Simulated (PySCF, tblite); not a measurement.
# C6H16BNO: geometry, infrared bands and NMR shifts

Aim: predict the infrared bands and NMR shifts of C6H16BNO (`C[N+]1(C)[BH2-][C@@H](CO)CC1`).

The runs use tblite 0.8.0 and PySCF 2.14.0, with density-fitted response routines of our own; the level of theory stands in each step. All values are computed, except where a source is named. Atoms are numbered from 0 throughout.

### 1 The molecule as given

25 atoms, charge 0, multiplicity 1; geometry from: force field or distance geometry start.

Bonds of the start (Å): C0–N1 1.44, N1–C2 1.42, N1–B3 1.54, B3–C4 1.59, C4–C5 1.47, C5–O6 1.42, C4–C7 1.51, C7–C8 1.53, C8–N1 1.46, C0–H9 1.12, C0–H10 1.10, C0–H11 1.11, C2–H12 1.12, C2–H13 1.12, C2–H14 1.10, B3–H15 1.18, B3–H16 1.20, C4–H17 1.11, C5–H18 1.10, C5–H19 1.11, O6–H20 1.01, C7–H21 1.10, C7–H22 1.11, C8–H23 1.11, C8–H24 1.08.

### 2 Geometry optimisation with GFN2-xTB

What the job is given:

```
{"job": {"kind": "relax", "xc": "GFN2-xTB", "basis": "xTB"}, "charge": 0, "multiplicity": 1}
C     -2.033600    -0.840300     0.537400
N     -1.110800     0.150500     0.040900
C     -1.690200     1.450600     0.001300
B      0.135900     0.119200     0.946500
C      1.279400     0.045600    -0.159300
C      2.627200    -0.225100     0.360700
O      2.951000     0.823300     1.257900
C      0.663700    -1.048900    -0.996500
C     -0.677700    -0.354900    -1.263700
H     -3.012300    -0.714800     0.004500
H     -2.224100    -0.655500     1.600900
H     -1.613800    -1.847400     0.354300
H     -2.781700     1.340600    -0.208100
H     -1.619800     1.971500     0.991500
H     -1.256100     2.118400    -0.755500
H      0.223100     1.035400     1.689800
H      0.096800    -0.935600     1.511500
H      1.212100     0.961800    -0.784600
H      3.416900    -0.278800    -0.401100
H      2.620300    -1.142500     0.988100
H      3.015000     1.706400     0.777300
H      1.204900    -1.245700    -1.930200
H      0.415200    -1.946600    -0.393200
H     -0.424900     0.531500    -1.887000
H     -1.427400    -0.994300    -1.716800
```

Launch:

```console
OMP_NUM_THREADS=1 python probes_run.py task.json out
```

One launch serves the whole session: the jobs run in the order shown.

Standard output:

```text
step      E/eV     max force
  0    -794.54486    2.243
  1    -794.83314    0.977
  2    -794.96605    0.811
  3    -795.07907    0.647
  4    -795.16155    0.544
  5    -795.20906    0.477
  6    -795.24711    0.386
  7    -795.27943    0.387
  8    -795.30508    0.363
  9    -795.32643    0.294
 10    -795.34483    0.268
 11    -795.36341    0.272
 12    -795.38374    0.358
 13    -795.40265    0.341
 14    -795.41955    0.295
 15    -795.43581    0.291
 16    -795.45074    0.290
 17    -795.46391    0.233
 18    -795.47570    0.216
 19    -795.48732    0.241
 20    -795.50050    0.332
 21    -795.51410    0.377
 22    -795.52463    0.304
 23    -795.52970    0.438
 24    -795.53748    0.170
 25    -795.54350    0.175
 26    -795.55041    0.196
 27    -795.55505    0.220
 28    -795.55931    0.160
 29    -795.56271    0.127
 30    -795.56602    0.132
 31    -795.56926    0.165
 32    -795.57302    0.169
 33    -795.57667    0.125
 34    -795.57964    0.100
 35    -795.58194    0.115
 36    -795.58398    0.106
 37    -795.58582    0.104
 38    -795.58724    0.089
 39    -795.58818    0.061
 40    -795.58884    0.057
 41    -795.58933    0.059
 42    -795.58975    0.054
 43    -795.59024    0.050
 44    -795.59068    0.056
 45    -795.59151    0.082
 46    -795.59246    0.075
 47    -795.59359    0.066
 48    -795.59495    0.084
 49    -795.59694    0.113
 50    -795.59979    0.152
 51    -795.60327    0.201
 52    -795.60719    0.219
 53    -795.61191    0.253
 54    -795.61824    0.230
 55    -795.62291    0.659
 56    -795.62933    0.432
 57    -795.63899    0.240
 58    -795.64577    0.215
 59    -795.65074    0.466
 60    -795.65747    0.367
 61    -795.66901    0.235
 62    -795.67466    0.160
 63    -795.68046    0.249
 64    -795.68208    0.576
 65    -795.68874    0.254
 66    -795.69210    0.127
 67    -795.69456    0.081
 68    -795.69652    0.102
 69    -795.69855    0.109
 70    -795.70055    0.071
 71    -795.70192    0.065
 72    -795.70311    0.058
 73    -795.70440    0.067
 74    -795.70577    0.086
 75    -795.70716    0.074
 76    -795.70851    0.087
 77    -795.70968    0.061
 78    -795.71057    0.061
 79    -795.71126    0.048
 80    -795.71184    0.037
 81    -795.71238    0.036
 82    -795.71281    0.032
 83    -795.71318    0.036
 84    -795.71352    0.040
 85    -795.71389    0.047
 86    -795.71424    0.045
 87    -795.71456    0.036
 88    -795.71489    0.045
 89    -795.71534    0.049
 90    -795.71596    0.052
 91    -795.71673    0.061
 92    -795.71749    0.059
 93    -795.71818    0.057
 94    -795.71884    0.059
 95    -795.71950    0.058
 96    -795.72018    0.061
 97    -795.72083    0.061
 98    -795.72134    0.053
 99    -795.72170    0.043
100    -795.72202    0.051
101    -795.72238    0.048
102    -795.72278    0.041
103    -795.72318    0.037
104    -795.72363    0.039
105    -795.72425    0.051
106    -795.72513    0.062
107    -795.72614    0.065
108    -795.72699    0.051
109    -795.72760    0.045
110    -795.72813    0.060
111    -795.72873    0.053
112    -795.72951    0.053
113    -795.73019    0.053
114    -795.73074    0.051
115    -795.73139    0.042
116    -795.73195    0.047
117    -795.73247    0.051
118    -795.73304    0.053
119    -795.73391    0.069
120    -795.73523    0.079
121    -795.73642    0.128
122    -795.73814    0.101
123    -795.73953    0.098
124    -795.74121    0.097
125    -795.74204    0.111
126    -795.74322    0.089
127    -795.74510    0.111
128    -795.74624    0.074
129    -795.74815    0.086
130    -795.74941    0.098
131    -795.75081    0.078
132    -795.75285    0.079
133    -795.75379    0.092
134    -795.75475    0.084
135    -795.75560    0.066
136    -795.75675    0.061
137    -795.75771    0.067
138    -795.75875    0.078
139    -795.75951    0.057
140    -795.76031    0.054
141    -795.76099    0.056
142    -795.76155    0.050
143    -795.76193    0.040
144    -795.76221    0.030
145    -795.76242    0.030
146    -795.76261    0.027
147    -795.76271    0.023
148    -795.76279    0.021
149    -795.76291    0.022
150    -795.76305    0.024
151    -795.76317    0.021
152    -795.76327    0.021
153    -795.76337    0.019
154    -795.76351    0.031
155    -795.76372    0.038
156    -795.76394    0.031
157    -795.76413    0.039
158    -795.76433    0.035
159    -795.76454    0.036
160    -795.76476    0.037
161    -795.76493    0.032
162    -795.76506    0.024
163    -795.76516    0.023
164    -795.76525    0.018
165    -795.76532    0.021
166    -795.76539    0.025
167    -795.76545    0.018
168    -795.76550    0.013
169    -795.76553    0.010
```

Hardware: 1 thread of Intel Xeon at 2.50GHz, shared host.

The steps of the relaxation: (not every step is listed)

```
step  energy from step 0 (eV)  largest force (eV/Å)
   0                   0.0000                2.2430
   1                  -0.2883                0.9772
   2                  -0.4212                0.8111
   3                  -0.5342                0.6473
   4                  -0.6167                0.5437
   5                  -0.6642                0.4769
   6                  -0.7023                0.3857
   7                  -0.7346                0.3869
   8                  -0.7602                0.3633
  23                  -0.9848                0.4377
  38                  -1.0424                0.0887
  53                  -1.0670                0.2529
  68                  -1.1517                0.1016
  83                  -1.1683                0.0362
  98                  -1.1765                0.0528
 113                  -1.1853                0.0535
 128                  -1.2014                0.0742
 143                  -1.2171                0.0401
 158                  -1.2195                0.0351
 164                  -1.2204                0.0184
 165                  -1.2205                0.0211
 166                  -1.2205                0.0246
 167                  -1.2206                0.0177
 168                  -1.2206                0.0126
 169                  -1.2207                0.0102
```

Close pairs (by a distance rule), those that changed most:

```
  bond  before (Å)  after (Å)  change (Å)
 N1–B3       1.541      1.653      +0.111
 C4–C5       1.470      1.531      +0.061
 B3–C4       1.592      1.648      +0.056
O6–H20       1.007      0.964      -0.043
 N1–C2       1.424      1.459      +0.035
C2–H13       1.121      1.088      -0.033
 C4–C7       1.509      1.539      +0.030
 C0–H9       1.121      1.094      -0.027
```

The end geometry stands in the next job.

### 3 Harmonic vibrations with GFN2-xTB

What the job is given:

```
{"job": {"kind": "ir", "xc": "GFN2-xTB", "basis": "xTB"}, "charge": 0, "multiplicity": 1}
C     -1.472011    -0.931791     0.738857
N     -1.093878     0.275443     0.008446
C     -2.212467     1.211037     0.039404
B      0.295648     0.920707     0.628351
C      1.437970     0.141013    -0.268223
C      2.381510    -0.753035     0.540149
O      3.178780    -0.012529     1.433601
C      0.667075    -0.676841    -1.319578
C     -0.723486    -0.058208    -1.373915
H     -2.325717    -1.423791     0.262895
H     -1.736822    -0.667861     1.760375
H     -0.632756    -1.619303     0.772752
H     -3.107024     0.768030    -0.408267
H     -2.425054     1.485223     1.070786
H     -1.950022     2.114843    -0.505036
H      0.254509     2.090843     0.405812
H      0.306709     0.684118     1.797650
H      2.074430     0.864876    -0.785997
H      3.084087    -1.287368    -0.109360
H      1.799335    -1.504931     1.100863
H      2.591467     0.613891     1.872796
H      1.135416    -0.647714    -2.303689
H      0.609881    -1.726114    -1.021081
H     -0.675682     0.875754    -1.936498
H     -1.472831    -0.712147    -1.834572
```

Standard output:

```text
mode    cm-1     km/mol
  1      51.6      1.60
  2     114.9      2.00
  3     172.2      0.32
  4     207.3      0.07
  5     238.2      0.33
  6     274.8      2.56
  7     305.5      2.23
  8     344.5      3.64
  9     358.4      5.71
 10     404.0    106.08
 11     411.5     28.41
 12     429.6      4.72
 13     444.1      5.39
 14     542.4      2.12
 15     572.1      5.39
 16     655.5     33.05
 17     781.5      3.86
 18     817.3     18.88
 19     846.5     15.53
 20     934.4     24.31
 21     943.0      3.50
 22     972.3      8.71
 23     998.8     18.09
 24    1023.4     26.10
 25    1027.7      5.19
 26    1046.9      9.84
 27    1076.7     33.06
 28    1085.1     36.51
 29    1092.8     61.20
 30    1100.2      0.22
 31    1126.7    102.89
 32    1150.3     16.62
 33    1163.8     15.93
 34    1175.1      5.38
 35    1225.0      8.53
 36    1248.5     47.47
 37    1256.2     18.20
 38    1265.5     18.75
 39    1280.4      8.50
 40    1284.1      0.86
 41    1313.4     31.98
 42    1330.9     18.94
 43    1338.4      1.60
 44    1364.1     73.11
 45    1406.4      1.84
 46    1424.7      3.06
 47    1460.6      1.19
 48    1473.9      0.50
 49    1477.3      6.32
 50    1481.2      5.88
 51    1492.4     17.34
 52    1497.8      2.41
 53    1514.4      1.92
 54    2428.3    249.40
 55    2457.5    201.94
 56    2811.2    107.71
 57    2919.7     53.22
 58    2928.0     63.49
 59    2946.4     32.97
 60    2952.6     17.47
 61    2957.2     84.72
 62    2963.2     83.20
 63    2988.9     42.24
 64    2995.5     57.85
 65    3033.6      4.42
 66    3039.7     27.17
 67    3045.1     14.93
 68    3067.0      8.61
 69    3532.4     22.63
```

Which atoms move in the most intense modes:

```
cm⁻¹  km/mol                                  atoms
 404   106.1                               H20 71 %
1127   102.9             C4 21 %, C5 15 %, H16 11 %
1364    73.1  H19 27 %, H18 23 %, C5 18 %, H20 11 %
2428   249.4                     H16 73 %, H15 17 %
2458   201.9                     H15 76 %, H16 20 %
2811   107.7                               H19 92 %
2957    84.7                      H12 76 %, H9 16 %
2963    83.2                     H22 68 %, H17 10 %
```

### 4 Shielding tensors: PBE0/pcSseg-1

The job, as its differences from that of step 3:

```diff
@@ -1,2 +1,2 @@
-{"job": {"kind": "ir", "xc": "GFN2-xTB", "basis": "xTB"}, "charge": 0, "multiplicity": 1}
+{"job": {"kind": "nmr", "xc": "PBE0", "basis": "pcSseg-1"}, "charge": 0, "multiplicity": 1}
 C     -1.472011    -0.931791     0.738857
```

Method: GIAO PBE0/pcSseg-1 NMR shielding, non-relativistic, gas phase.

Standard output:

```text
coarse grid: 19672 points
cycle   1  E = -392.3896885395  dE =  1.078e+00  |g| = 7.292e-01  |ddm| = 4.190e+00
cycle   2  E = -392.3358979518  dE =  5.379e-02  |g| = 9.385e-01  |ddm| = 1.573e+00
cycle   3  E = -392.5079441718  dE = -1.720e-01  |g| = 8.501e-02  |ddm| = 9.107e-01
cycle   4  E = -392.5091511918  dE = -1.207e-03  |g| = 4.160e-02  |ddm| = 1.126e-01
cycle   5  E = -392.5095530972  dE = -4.019e-04  |g| = 8.550e-03  |ddm| = 4.796e-02
cycle   6  E = -392.5095678984  dE = -1.480e-05  |g| = 3.009e-03  |ddm| = 1.063e-02
cycle   7  E = -392.5095699555  dE = -2.057e-06  |g| = 3.220e-04  |ddm| = 2.467e-03
final grid: 186608 points
cycle   8  E = -392.5721688925  dE = -8.727e-05  |g| = 1.216e-02  |ddm| = 4.334e-02
cycle   9  E = -392.5721497843  dE =  1.911e-05  |g| = 1.546e-02  |ddm| = 2.395e-02
cycle  10  E = -392.5722040302  dE = -5.425e-05  |g| = 1.738e-03  |ddm| = 1.409e-02
cycle  11  E = -392.5722046074  dE = -5.772e-07  |g| = 2.831e-04  |ddm| = 1.481e-03
cycle  12  E = -392.5722046217  dE = -1.429e-08  |g| = 7.112e-05  |ddm| = 2.605e-04
cycle  13  E = -392.5722046226  dE = -9.471e-10  |g| = 2.897e-05  |ddm| = 8.806e-05
converged SCF energy = -392.5722046226

GIAO shielding tensors (ppm)
atom      isotropic    diamagn.    paramagn.     s11        s22        s33       span
  0 C      136.404     249.613    -113.209    100.419    127.369    181.425     81.006
  1 N      201.286     321.985    -120.699    179.572    198.710    225.577     46.005
  2 C      133.358     245.478    -112.120     99.980    117.086    183.008     83.028
  3 B      108.366     190.218     -81.852     86.494     99.317    139.288     52.794
  4 C      153.292     251.113     -97.821    125.797    152.975    181.104     55.307
  5 C      110.917     245.565    -134.648     82.750    103.697    146.305     63.555
  6 O      288.189     388.660    -100.471    237.417    302.022    325.127     87.711
  7 C      156.514     250.456     -93.942    127.668    161.674    180.201     52.533
  8 C      120.757     251.923    -131.167     80.865    116.814    164.590     83.725
  9 H       29.952      31.192      -1.240     26.011     26.884     36.961     10.950
 10 H       29.179      31.380      -2.201     25.469     26.694     35.375      9.906
 11 H       28.751      32.576      -3.826     23.657     28.878     33.717     10.061
 12 H       29.401      29.070       0.331     25.465     26.425     36.313     10.847
 13 H       28.794      29.388      -0.594     24.780     26.082     35.520     10.740
 14 H       29.047      29.972      -0.925     24.840     26.774     35.526     10.686
 15 H       29.427      33.909      -4.482     25.243     30.192     32.847      7.603
 16 H       29.516      34.325      -4.809     25.124     29.466     33.957      8.832
 17 H       29.836      33.755      -3.918     26.507     27.993     35.010      8.503
 18 H       27.824      29.519      -1.695     23.262     28.481     31.729      8.468
 19 H       28.042      31.654      -3.612     23.722     29.635     30.771      7.049
 20 H       30.992      33.006      -2.013     21.393     31.636     39.948     18.555
 21 H       29.652      31.650      -1.998     24.884     27.209     36.861     11.977
 22 H       30.406      33.440      -3.035     26.715     29.434     35.068      8.353
 23 H       28.823      33.373      -4.550     23.893     28.447     34.130     10.237
 24 H       29.245      32.606      -3.362     24.611     28.095     35.028     10.417
```

Wall time 3.5 min (1 thread of Intel Xeon at 2.50GHz, shared host); peak memory 1.1 GiB.

Shifts follow as δ = σ(reference) − σ, with reference shieldings (ppm) from runs at the same level and on the same kind of geometry: ¹H TMS 31.72, ¹³C TMS 186.9, ¹⁵N NH3 267.7, ¹⁷O H2O 336.1, ¹¹B BF3·OEt2 100.1. The references are single molecules in the gas phase, so shifts against H2O, NH3, PH3, H3PO4 or CFCl3 are not on the usual liquid scales and can be off by tens of ppm. Atoms listed in one row are averaged.

```
        atoms                                               environment  σ (ppm)  δ (ppm)  δ scaled to CDCl3
           C5                                       sp3 CH2 bonded to O    110.9     76.0               72.3
           C8                                       sp3 CH2 bonded to N    120.8     66.2               62.7
           C2                                 methyl carbon bonded to N    133.4     53.6               50.4
           C0                                 methyl carbon bonded to N    136.4     50.5               47.4
           C4                                        sp3 CH bonded to B    153.3     33.6               30.9
           C7                                         sp3 CH2 in a ring    156.5     30.4               27.8
          H18                        hydrogen on an sp3 CH2 bonded to O    27.82     3.89               3.78
          H19                        hydrogen on an sp3 CH2 bonded to O    28.04     3.67               3.57
          H23                        hydrogen on an sp3 CH2 bonded to N    28.82     2.89               2.83
H12, H13, H14                   hydrogen on a methyl carbon bonded to N    29.08     2.64               2.59
          H24                        hydrogen on an sp3 CH2 bonded to N    29.24     2.47               2.44
 H9, H10, H11                   hydrogen on a methyl carbon bonded to N    29.29     2.42               2.39
          H15  hydrogen on a boron bonded to C, N, in a 5-membered ring    29.43     2.29                  –
          H16  hydrogen on a boron bonded to C, N, in a 5-membered ring    29.52     2.20                  –
          H21                          hydrogen on an sp3 CH2 in a ring    29.65     2.07               2.05
          H17                         hydrogen on an sp3 CH bonded to B    29.84     1.88               1.88
          H22                          hydrogen on an sp3 CH2 in a ring    30.41     1.31               1.34
          H20                             hydrogen on an alcohol oxygen    30.99     0.72                  –
           N1                          donor nitrogen of a Lewis adduct    201.3     66.4                  –
           B3           boron bonded to C, N, 2 H, in a 5-membered ring    108.4     -8.3                  –
           O6                                            alcohol oxygen    288.2     47.9                  –
```

The scaled column applies a straight-line fit of computed shieldings to shifts measured in CDCl3 (root-mean-square error 0.16 ppm for H, 1.9 ppm for C).

The run also stored atomic charges by several schemes (e):

```
atoms  Mulliken    IAO  Hirshfeld  ESP fit
   C0     -0.08  -0.30      -0.05    -0.47
   N1     -0.68  -0.01       0.05     0.34
   C2     -0.07  -0.30      -0.05    -0.56
   B3      0.11  -0.25      -0.04    -0.10
   C4     -0.50  -0.25      -0.11    -0.06
   C5      0.16  -0.03      -0.01     0.23
   O6     -0.46  -0.55      -0.24    -0.65
   C7     -0.18  -0.26      -0.07    -0.15
   C8     -0.03  -0.15      -0.01    -0.07
```

Mayer bond orders: C0–N1 0.91, N1–C2 0.93, N1–B3 0.55, B3–C4 0.86, C4–C5 1.04, C5–O6 0.94, C4–C7 0.98, C7–C8 1.05, C8–N1 0.88.

Ring of atoms N1, B3, C4, C7, C8: NICS(0) -5.7, NICS(1) -3.3, NICS(1)zz -2.6 ppm (means of both faces).

### 5 What came out

| quantity | value |
| --- | --- |
| strongest single infrared mode (GFN2-xTB) | 2428 cm⁻¹, 249 km/mol |
| zero-point energy (GFN2-xTB) | 138.8 kcal/mol |
| ¹³C shifts against TMS (PBE0/pcSseg-1) | 76.0, 66.2, 53.6, 50.5, 33.6, 30.4 ppm |
| ¹H shifts against TMS (PBE0/pcSseg-1, means over atoms taken as alike) | 3.89, 3.67, 2.89, 2.64, 2.47, 2.42, 2.29, 2.20, 2.07, 1.88, 1.31, 0.72 ppm |
| ¹⁵N shifts against NH3 (PBE0/pcSseg-1) | 66.4 ppm |
| ¹¹B shifts against BF3·OEt2 (PBE0/pcSseg-1) | -8.3 ppm |
| ¹⁷O shifts against H2O (PBE0/pcSseg-1) | 47.9 ppm |

In words: Relaxing lowered the energy by 1.221 eV in 169 steps; the close pair that moved most is N1–B3, from 1.541 to 1.653 Å. No mode is imaginary among the 69: a minimum at this level. The strongest single mode, at 2428 cm⁻¹, moves mainly H16. Unscaled tight-binding wavenumbers are off by several per cent, some by more. Its intensities can rank the bands wrongly.
